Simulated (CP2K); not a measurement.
**InPH3F3 (SMILES [F][In-]([F])([F])[PH3+]): PM6**

What is the energy difference between two shapes of InPH3F3 at PM6? 

Program for the calculation: CP2K 2026.2.

2 further runs of the same task are left out: 2 set aside as unsound or not needed.

## (1) The molecule

InPH3F3: 8 atoms, total charge 0, spin state singlet. As SMILES, `[F][In-]([F])([F])[PH3+]`. The shape comes from GFN2-xTB, which is rough for such elements, and wasn't checked as a minimum.

Bond lengths: F1–In2 1.964 Å, In2–F3 1.969 Å, In2–F4 1.966 Å, In2–P5 2.686 Å, P5–H6 1.381 Å, P5–H7 1.382 Å, P5–H8 1.382 Å. Some angles: F1–In2–F3 118.5°, F1–In2–F4 118.3°, F1–In2–P5 98.5°, F3–In2–F4 118.6°, F3–In2–P5 95.9°, F4–In2–P5 97.2°, In2–P5–H6 119.4°, In2–P5–H7 118.1°, In2–P5–H8 116.7°, H6–P5–H7 99.7°.

## (2) The energy at PM6

Input file run.inp:

```
&GLOBAL
  PROJECT_NAME run
  RUN_TYPE ENERGY
  PRINT_LEVEL MEDIUM
&END GLOBAL

&FORCE_EVAL
  METHOD Quickstep
  &DFT
    CHARGE 0
    MULTIPLICITY 1
    # Quickstep
    &QS
      METHOD PM6
      EPS_DEFAULT 1.0E-10
      &SE
        &COULOMB
          CUTOFF [angstrom] 50
          RC_RANGE [angstrom] 0
        &END COULOMB
        &EXCHANGE
          CUTOFF [angstrom] 50
          RC_RANGE [angstrom] 0
        &END EXCHANGE
      &END SE
    &END QS
    &POISSON
      PERIODIC NONE
      POISSON_SOLVER ANALYTIC
    &END POISSON
    &SCF
      SCF_GUESS ATOMIC
      EPS_SCF 1.0E-07
      MAX_SCF 80
      ADDED_MOS 4
      &DIAGONALIZATION
        ALGORITHM STANDARD
      &END DIAGONALIZATION
      &MIXING
        METHOD DIRECT_P_MIXING
        ALPHA 0.4
      &END MIXING
    &END SCF
    &PRINT
      &MOMENTS
        PERIODIC F
        REFERENCE COM
        MAX_MOMENT 1
      &END MOMENTS
      &MO ON
        ENERGIES T
        OCCUPATION_NUMBERS T
        NDIGITS 6
        &EACH
          QS_SCF 0
        &END EACH
        ADD_LAST NUMERIC
      &END MO
      &HIRSHFELD OFF
      &END HIRSHFELD
    &END PRINT
  &END DFT
  &SUBSYS
    &CELL
      ABC [angstrom] 16 16.4 15.3
      PERIODIC NONE
    &END CELL
    &COORD
      F     -0.439020    -2.251040     1.314890
      In     0.646420    -1.346190    -0.049560
      F      2.444730    -0.716660     0.445330
      F      0.272680    -1.729850    -1.941440
      P     -0.529200     1.067560     0.044250
      H     -1.566610     1.281490     0.931060
      H     -1.107820     1.554140    -1.112310
      H      0.278800     2.140560     0.367780
    &END COORD
    &TOPOLOGY
      &CENTER_COORDINATES
      &END CENTER_COORDINATES
    &END TOPOLOGY
  &END SUBSYS
&END FORCE_EVAL
```

On the command line:

```console
$ OMP_NUM_THREADS=1 cp2k.psmp -i run.inp > run.out 2>&1
```

Standard output:

```text
CP2K| version string:                                       CP2K version 2026.2
[...]
 GLOBAL| Method name                                                        CP2K
[...]
 GLOBAL| Run type                                                         ENERGY
[...]
                             - Atoms:                                          8
[...]
                             - Spherical basis functions:                     28
[...]
 Number of electrons:                                                         32
[...]
     1 P_Mix/Diag. 0.40E+00    0.0     0.76227981       -56.3097792204 -5.63E+01
[...]
    21 DIIS/Diag.  0.49E-07    0.0     0.00000005       -60.8639289544 -1.07E-13
  *** SCF run converged in    21 steps ***
  Core-core repulsion energy [eV]:                           1848.36840162103817
  Core Hamiltonian energy [eV]:                             -2797.94735731117771
  Two-electron integral energy [eV]:                        -1413.22555621466063
  Electronic energy [eV]:                                   -3504.56013541850825
  Total energy [eV]:                                        -1656.19173379747008
  Atomic reference energy [eV]:                              1645.51566967710642
  Heat of formation [kcal/mol]:                              -246.19590681011894
[...]
 SE_DIPOLE| Moment [Debye]          3.35829104      -6.83408898      -0.27900568
 SE_DIPOLE| Derivative [a.u.]       0.00000000       0.00000000       0.00000000
 ENERGY| Total FORCE_EVAL ( QS ) energy [hartree]            -60.863928954441178
[...]
```

Run time: 1 s. Hardware: 1 thread of Intel Xeon 6975P-C (Granite Rapids), shared host; peak memory 0.18 GiB.

## (3) The distorted shape

Input file gas.inp:

```
&GLOBAL
  PROJECT_NAME gas
  RUN_TYPE ENERGY
  PRINT_LEVEL MEDIUM
&END GLOBAL

&FORCE_EVAL
  METHOD QS
  &DFT
    CHARGE 0
    MULTIPLICITY 1
    &QS
      METHOD PM6
      EPS_DEFAULT 1.0E-10
      &SE
        &COULOMB
          CUTOFF [angstrom] 50
          RC_RANGE [angstrom] 0
        &END COULOMB
        &EXCHANGE
          CUTOFF [angstrom] 50
          RC_RANGE [angstrom] 0
        &END EXCHANGE
      &END SE
    &END QS
    &POISSON
      PERIODIC NONE
      POISSON_SOLVER ANALYTIC
    &END POISSON
    &SCF
      SCF_GUESS ATOMIC
      EPS_SCF 1.0E-07
      MAX_SCF 80
      ADDED_MOS 4
      &DIAGONALIZATION
        ALGORITHM STANDARD
      &END DIAGONALIZATION
      &MIXING
        METHOD DIRECT_P_MIXING
        ALPHA 0.4
      &END MIXING
    &END SCF
    &PRINT
      &MOMENTS
        PERIODIC F
        REFERENCE COM
        MAX_MOMENT 1
      &END MOMENTS
      &MO ON
        ENERGIES T
        OCCUPATION_NUMBERS T
        NDIGITS 6
        &EACH
          QS_SCF 0
        &END EACH
        ADD_LAST NUMERIC
      &END MO
      &HIRSHFELD OFF
      &END HIRSHFELD
    &END PRINT
  &END DFT
  &SUBSYS
    &CELL
      ABC [angstrom] 16 16.4 15.2
      PERIODIC NONE
    &END CELL
    &COORD
      F     -0.436558    -2.229139     1.311060
      In     0.660610    -1.313845    -0.033335
      F      2.425831    -0.695272     0.430534
      F      0.223717    -1.746374    -1.920601
      P     -0.504016     1.061395     0.040057
      H     -1.584451     1.290976     0.909226
      H     -1.102944     1.557029    -1.118095
      H      0.281359     2.146556     0.370854
    &END COORD
    &TOPOLOGY
      &CENTER_COORDINATES
      &END CENTER_COORDINATES
    &END TOPOLOGY
  &END SUBSYS
&END FORCE_EVAL
```

On the command line:

```console
$ OMP_NUM_THREADS=1 cp2k.psmp -i gas.inp > gas.out 2>&1
```

Standard output:

```text
CP2K| version string:                                       CP2K version 2026.2
[...]
 GLOBAL| Method name                                                        CP2K
[...]
 GLOBAL| Run type                                                         ENERGY
[...]
                             - Atoms:                                          8
[...]
                             - Spherical basis functions:                     28
[...]
 Number of electrons:                                                         32
[...]
     1 P_Mix/Diag. 0.40E+00    0.0     0.76518549       -56.3195641064 -5.63E+01
[...]
    25 DIIS/Diag.  0.70E-07    0.0     0.00000007       -60.8737860401 -4.26E-14
  *** SCF run converged in    25 steps ***
  Core-core repulsion energy [eV]:                           1856.28615178167411
  Core Hamiltonian energy [eV]:                             -2798.59640177581059
  Two-electron integral energy [eV]:                        -1428.29941749217210
  Electronic energy [eV]:                                   -3512.74611052189675
  Total energy [eV]:                                        -1656.45995874022265
  Atomic reference energy [eV]:                              1645.51566967710642
  Heat of formation [kcal/mol]:                              -252.38132142224430
[...]
 SE_DIPOLE| Moment [Debye]          3.13302722      -7.09478031      -0.37638308
 SE_DIPOLE| Derivative [a.u.]       0.00000000       0.00000000       0.00000000
 ENERGY| Total FORCE_EVAL ( QS ) energy [hartree]            -60.873786040143493
[...]
```

Run time: 0.99 s. Hardware: 1 thread of Intel Xeon 6975P-C (Granite Rapids), shared host; peak memory 0.18 GiB.

## (4) Summary of results

Level: PM6.

```
                              quantity            value
             first shape: total energy     -60.86393 Eh
            first shape: dipole moment           7.62 D
              first shape: HOMO energy        -12.53 eV
              first shape: LUMO energy         -0.33 eV
            first shape: HOMO–LUMO gap         12.20 eV
        first shape: heat of formation  -246.2 kcal/mol
         distorted shape: total energy     -60.87379 Eh
        distorted shape: dipole moment           7.76 D
          distorted shape: HOMO energy        -12.63 eV
          distorted shape: LUMO energy         -0.25 eV
        distorted shape: HOMO–LUMO gap         12.38 eV
    distorted shape: heat of formation  -252.4 kcal/mol
energy change with the atoms displaced        -0.268 eV
```

What this shows: With the atoms displaced the energy falls by 0.27 eV (25.9 kJ/mol). The first shape isn't relaxed at this level, so the change isn't measured from a minimum.
